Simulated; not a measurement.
# MoSe: a scan of the volume

This session on MoSe sets out to follow energy and moments against volume.

Method: DFT PBE, scalar-relativistic, plane waves, PAW.

### 1 The structure to begin with

It takes space group F-43m (No. 216, cubic). Conventional cell: a = 5.679 Å, b = 5.679 Å, c = 5.679 Å, α = 90.00°, β = 90.00°, γ = 90.00°. Around Mo (site symmetry -43m) lie 4 Se at 2.46 Å. Se (site symmetry -43m) has 4 Mo at 2.46 Å as nearest neighbours.

As a file:

```
Mo Se
1.0
     0.00000    2.83929    2.83929
     2.83929    0.00000    2.83929
     2.83929    2.83929    0.00000
Mo Se
1 1
Direct
  0.00000 0.00000 0.00000
  0.25000 0.25000 0.25000
```

This cell was relaxed beforehand with the same method: volume 22.89 Å³/atom, gap on the mesh none (metal), site moments up to 0.8 μB.

The structure is invented: a known structure type filled with these elements, not a reported compound.

### 2 V/V0 = 0.8, start: antiferromagnetic, doubled cell, propagation vector (0, 1/2, 1/2)

File input.yaml:

```yaml
crystal:
  lattice:
    - [0.0, 2.6357642535, 2.6357642535]
    - [5.271528507, 2.6357642535, 2.6357642535]
    - [5.271528507, 5.271528507, 0.0]
  atoms:
    - { symbol: Mo, position: [1.0, 0.0, 1.0], spin: 2.0 }
    - { symbol: Se, position: [0.25, 0.25, 0.0] }
    - { symbol: Mo, position: [1.0, 0.0, 0.5], spin: -2.0 }
    - { symbol: Se, position: [0.25, 0.25, 0.5] }
basis:
  ecutwfc: 420
kpoints:
  mp_grid: { grid: [12, 12, 6] }
hamiltonian:
  xc: pbe
scf:
  occupations: { method: gaussian, width: 0.1 }
  lower_state_search: "off"
output:
  forces: true
  stress: true
  eigenvalues: true
  populations: true
magnetization:
  spin_polarized: true
```

On the command line:

```bash
dft run input.yaml --threads 1 --pin off --max-ram 2560MiB --backend cpu --events-out ev --progress --plain --runs-dir out
```

The program printed, shortened:

```text
Warning: RAYON_NUM_THREADS=1 ignored (pool sized by the plan → 1); use --threads N
[...]
Pseudopotentials: kind: paw
Pseudopotential: Mo, paw, valence charge 14, recommended cutoff 420 eV (normal), Mo.paw
Pseudopotential: Se, paw, valence charge 16, recommended cutoff 420 eV (normal), Se.paw
Functional definition: PBE
[...]
Crystal: 4 atoms, lattice volume = 73.245 Å³
Basis set: ecut = 420 eV, 1449 PW (Γ), exchange–correlation on 50×90×100 points (8 copies of the dense FFT grid, shifted against one another)
Bands: 39, of which v1, the nominal top of the filled ones, is band 30 counted from 1 (29 counted from 0)
Symmetry: 8 space group operations
Space group: P-4m2 (ITA 115), of the structure as read, at distance tolerance 4.2e-5 Å
Magnetic group: BNS 115.290 (UNI 950), of the structure as read, at distance tolerance 4.2e-5 Å
k-points: 100 of 864 (time reversal used)
[...]
Starting moments: Σ|m| = 4 μB on 2 of 4 sites
Starting magnetic order: antiferromagnet; a translation exchanges its spin sublattices: spin-degenerate at every k-point
[...]
SCF iter   1: F=—  HF=-20846.574755 eV  |F-HF|=—  |Δ(HF+E_count)|=         —  Δρ=5.41e-2 (↑5.41e-2 ↓5.41e-2)  dr2=2.15e0  dr2_m=1.51e0  M=0.000 μB ∫|m|=2.065 μB  β_m=0.30  ethr=3.10e-3  ⟨swp⟩=5.8  Hψ=14319  notcnv=0  defer=2
[...]
spin=Collinear: Kerker preconditioning applied to the charge; magnetization (m = ρ↑ − ρ↓) channel mixes plain (no charge-response kernel on spin).
[...]
WARN: the starting moments were not kept: the SCF closed with an absolute magnetisation of 1.0e-5 μB, where they sum to 4 μB in size (2 sites). That is at most 0.1 of that sum. Measured as dr2_m measures the in/out step, that magnetisation stands 2.6e-11 eV from none, at or under the [...]
SCF converged after 17 iterations
Magnetization: 0.0000 μB (30.0000 up, 30.0000 down)
Absolute magnetization: 0.0000 μB (∫|ρ↑−ρ↓|, with the PAW one-centre terms)
Spin contamination: 0.0000 ħ² per cell (⟨S²⟩ above its minimum at these occupations)
Per-site moments (μB) at R_I (Å): [(-1.4971537775843665e-6, 0.9415885057911448), (2.316279224337682e-16, 0.941588505791145), (1.497153777584367e-6, 0.941588505791145), (-2.316277424107114e-16, 0.9415885057911448)]
Free energy (F): -20846.726380 eV
[...]
E sigma→0 (E₀):  -20846.717784 eV
Entropy (-TS):   -0.017191 eV (-4.298 meV/atom)
Fermi energy:    15.491666 eV
[...]
--- Forces (eV/Å), atoms counted from 1 ---
  atom   1  Mo     0.00000000     0.00000000    -0.00000000
  atom   2  Se     0.00000000     0.00000000    -0.00000000
  atom   3  Mo     0.00000000    -0.00000000    -0.00000000
  atom   4  Se    -0.00000000    -0.00000000     0.00000000
[...]
--- Stress (GPa, compression-positive) ---
       35.622481       0.000000      -0.000000
       -0.000000      35.622469       0.000000
        0.000000       0.000000      35.622469
  P = ⅓ Tr σ = 35.6225 GPa (356.225 kbar)
--- Band table (eV; the first three rows and the last of 200) ---
[...]
--- Löwdin populations: 4 sites ---
  site symbol       q [e]    m [muB]
     0     Mo     14.1825    -0.0000
     1     Se     15.6661    -0.0000
     2     Mo     14.1825     0.0000
     3     Se     15.6661    -0.0000
  spilling = 0.005047 (of n_electrons = 60.000000)
```

Run time: 53 s. Hardware: 1 thread of Intel Xeon at 2.70GHz, shared host; peak memory 0.6 GiB.

Result: -5211.6794 eV/atom at zero smearing, pressure 35.62 GPa and no gap on the mesh. The moments have vanished. The log warns that the starting moments were lost.

### 3 V/V0 = 0.86, start: antiferromagnetic, doubled cell, propagation vector (0, 1/2, 1/2)

input.yaml, as its differences from that of step 2:

```diff
@@ -2,5 +2,5 @@
   lattice:
-    - [0.0, 2.6357642535, 2.6357642535]
-    - [5.271528507, 2.6357642535, 2.6357642535]
-    - [5.271528507, 5.271528507, 0.0]
+    - [0.0, 2.7000763932, 2.7000763932]
+    - [5.4001527865, 2.7000763932, 2.7000763932]
+    - [5.4001527865, 5.4001527865, 0.0]
   atoms:
```

On the command line:

```bash
dft run input.yaml --threads 1 --pin off --max-ram 2560MiB --backend cpu --events-out ev --progress --plain --runs-dir out
```

The program printed, shortened:

```text
Warning: RAYON_NUM_THREADS=1 ignored (pool sized by the plan → 1); use --threads N
[...]
[... 4 set-up lines as earlier in the session ...]
[...]
Crystal: 4 atoms, lattice volume = 78.739 Å³
Basis set: ecut = 420 eV, 1523 PW (Γ), exchange–correlation on 54×90×108 points (8 copies of the dense FFT grid, shifted against one another)
Bands: 39, of which v1, the nominal top of the filled ones, is band 30 counted from 1 (29 counted from 0)
[... 1 set-up line as earlier in the session ...]
Space group: P-4m2 (ITA 115), of the structure as read, at distance tolerance 4.3e-5 Å
Magnetic group: BNS 115.290 (UNI 950), of the structure as read, at distance tolerance 4.3e-5 Å
k-points: 100 of 864 (time reversal used)
[...]
Starting moments: Σ|m| = 4 μB on 2 of 4 sites
Starting magnetic order: antiferromagnet; a translation exchanges its spin sublattices: spin-degenerate at every k-point
[...]
WARN: the starting moments were not kept: the SCF closed with an absolute magnetisation of 4.0e-5 μB, where they sum to 4 μB in size (2 sites). That is at most 0.1 of that sum. Measured as dr2_m measures the in/out step, that magnetisation stands 2.1e-10 eV from none, at or under the [...]
Per-site moments (μB) at R_I (Å): [(-1.2713794491341153e-5, 0.9645630838382252), (2.5342315500442266e-16, 0.9645630838382252), (1.2713794491341153e-5, 0.9645630838382252), (-2.53423830044387e-16, 0.9645630838382252)]
Free energy (F): -20847.660177 eV
[...]
E sigma→0 (E₀):  -20847.650004 eV
Entropy (-TS):   -0.020346 eV (-5.086 meV/atom)
Fermi energy:    14.146448 eV
[...]
--- Forces (eV/Å), atoms counted from 1 ---
  atom   1  Mo     0.00000000     0.00000000    -0.00000000
  atom   2  Se     0.00000000    -0.00000000     0.00000000
  atom   3  Mo     0.00000000     0.00000000    -0.00000000
  atom   4  Se    -0.00000000    -0.00000000     0.00000000
[...]
--- Stress (GPa, compression-positive) ---
       19.754971      -0.000000       0.000000
       -0.000000      19.754970       0.000000
       -0.000000       0.000000      19.754970
  P = ⅓ Tr σ = 19.7550 GPa (197.550 kbar)
--- Band table (eV; the first three rows and the last of 200) ---
[...]
--- Löwdin populations: 4 sites ---
  site symbol       q [e]    m [muB]
     0     Mo     14.1051    -0.0000
     1     Se     15.7468     0.0000
     2     Mo     14.1051     0.0000
     3     Se     15.7468     0.0000
  spilling = 0.004938 (of n_electrons = 60.000000)
```

Run time: 88 s. Hardware: 1 thread of Intel Xeon at 2.70GHz, shared host; peak memory 0.62 GiB.

Result: -5211.9125 eV/atom at zero smearing, pressure 19.75 GPa and no gap on the mesh. The moments have vanished. The log warns that the starting moments were lost.

### 4 V/V0 = 0.92, start: antiferromagnetic, doubled cell, propagation vector (0, 1/2, 1/2)

input.yaml, as its differences from that of step 3:

```diff
@@ -2,5 +2,5 @@
   lattice:
-    - [0.0, 2.7000763932, 2.7000763932]
-    - [5.4001527865, 2.7000763932, 2.7000763932]
-    - [5.4001527865, 5.4001527865, 0.0]
+    - [0.0, 2.761462673, 2.761462673]
+    - [5.522925346, 2.761462673, 2.761462673]
+    - [5.522925346, 5.522925346, 0.0]
   atoms:
@@ -24,2 +24,6 @@
   populations: true
+  write_density: true
+  write_potential: true
+  elf: true
+  volumetric_format: npy
 magnetization:
```

On the command line:

```bash
dft run input.yaml --threads 1 --pin off --max-ram 2560MiB --backend cpu --events-out ev --progress --plain --runs-dir out
```

The program printed, shortened:

```text
Warning: RAYON_NUM_THREADS=1 ignored (pool sized by the plan → 1); use --threads N
[...]
[... 4 set-up lines as earlier in the session ...]
[...]
Crystal: 4 atoms, lattice volume = 84.232 Å³
Basis set: ecut = 420 eV, 1675 PW (Γ), exchange–correlation on 54×96×108 points (8 copies of the dense FFT grid, shifted against one another)
Bands: 39, of which v1, the nominal top of the filled ones, is band 30 counted from 1 (29 counted from 0)
[... 1 set-up line as earlier in the session ...]
Space group: P-4m2 (ITA 115), of the structure as read, at distance tolerance 4.4e-5 Å
Magnetic group: BNS 115.290 (UNI 950), of the structure as read, at distance tolerance 4.4e-5 Å
k-points: 100 of 864 (time reversal used)
[...]
Starting moments: Σ|m| = 4 μB on 2 of 4 sites
Starting magnetic order: antiferromagnet; a translation exchanges its spin sublattices: spin-degenerate at every k-point
[...]
WARN: the starting moments were not kept: the SCF closed with an absolute magnetisation of 4.5e-5 μB, where they sum to 4 μB in size (2 sites). That is at most 0.1 of that sum. Measured as dr2_m measures the in/out step, that magnetisation stands 3.3e-10 eV from none, at or under the [...]
Per-site moments (μB) at R_I (Å): [(-1.4942612727747143e-5, 0.9864924408984481), (2.974071229552709e-16, 0.9864924408984481), (1.4942612727747143e-5, 0.9864924408984481), (-2.974065908517529e-16, 0.9864924408984481)]
Free energy (F): -20848.133314 eV
[...]
E sigma→0 (E₀):  -20848.121552 eV
Entropy (-TS):   -0.023524 eV (-5.881 meV/atom)
Fermi energy:    12.970475 eV
[...]
--- Forces (eV/Å), atoms counted from 1 ---
  atom   1  Mo     0.00000000     0.00000000    -0.00000000
  atom   2  Se     0.00000000    -0.00000000     0.00000000
  atom   3  Mo     0.00000000     0.00000000    -0.00000000
  atom   4  Se    -0.00000000    -0.00000000     0.00000000
[...]
--- Stress (GPa, compression-positive) ---
        8.481252      -0.000000      -0.000000
       -0.000000       8.481257       0.000000
       -0.000000       0.000000       8.481257
  P = ⅓ Tr σ = 8.4813 GPa (84.813 kbar)
--- Band table (eV; the first three rows and the last of 200) ---
[...]
--- Löwdin populations: 4 sites ---
  site symbol       q [e]    m [muB]
     0     Mo     14.0376    -0.0000
     1     Se     15.8178    -0.0000
     2     Mo     14.0376     0.0000
     3     Se     15.8178    -0.0000
  spilling = 0.004821 (of n_electrons = 60.000000)
```

It took 90 s on 1 thread of Intel Xeon at 2.70GHz, shared host; peak memory 0.65 GiB.

Per atom:

| atom | Löwdin electrons |
| --- | --- |
| Mo1 | 14.04 |
| Se2 | 15.82 |
| Mo3 | 14.04 |
| Se4 | 15.82 |

The Löwdin counts miss 0.29 of the 60 electrons, which the atomic orbitals do not span, so they are no charges.

Axes a, b and c in the maps are those of this run's conventional cell (a, b, c = 5.523, 5.523, 5.523 Å).

Density in a lattice plane of the grid's cell (edges 5.52 and 5.52 Å, at 0.000 of the third edge), which holds Mo.

Ten even steps from '0' (0.02 e/Å³) to '9' (6.51 e/Å³):
```
996310000000000000001369
653100000000000000000135
221000000000000000000012
000000000000000000000000
000000000000000000000000
000000000000000000000000
000000000012221000000000
000000000135653100000000
000000001369996310000000
000000001489998410000000
000000001369996310000000
000000000135653100000000
000000000012221000000000
000000000000000000000000
000000000000000000000000
000000000000000000000000
221000000000000000000012
653100000000000000000135
996310000000000000001369
998410000000000000001489
```
Columns run along the first of these edges and rows up along the second, over one cell in 24 and 20 even steps from the bottom left corner. Atoms in the plane (fractional): Mo at (0.00, 0.00), Mo at (0.50, 0.50).

ELF in the same plane.

Ten even steps from '0' (0.01) to '9' (0.76):
```
789853221000000012235898
998532332100000123323589
874223443211111234432347
432235654322122345653223
222356665322222356665322
122345653223432235654322
111234432247874223443211
000123323589998532332100
000012235898789853221000
000012236996369963221000
000012235898789853221000
000123323589998532332100
111234432347874223443211
122345653223432235654322
222356665322222356665322
432235654322122345653223
874223443211111234432247
998532332100000123323589
789853221000000012235898
369963221000000012236996
```
Columns run along the first of these edges and rows up along the second, over one cell in 24 and 20 even steps from the bottom left corner. Atoms in the plane (fractional): Mo at (0.00, 0.00), Mo at (0.50, 0.50).

Both are smooth fields of the valence electrons: close to the nuclei they are not physical.

The highest ELF values outside the cores: 0.79 on the Se–Mo line, 0.8 Å from Se.

This run gives -5212.0304 eV/atom at zero smearing, pressure 8.48 GPa and no gap on the mesh. The moments have vanished. The log warns that the starting moments were lost.

(Continued in part 2 of 2.)
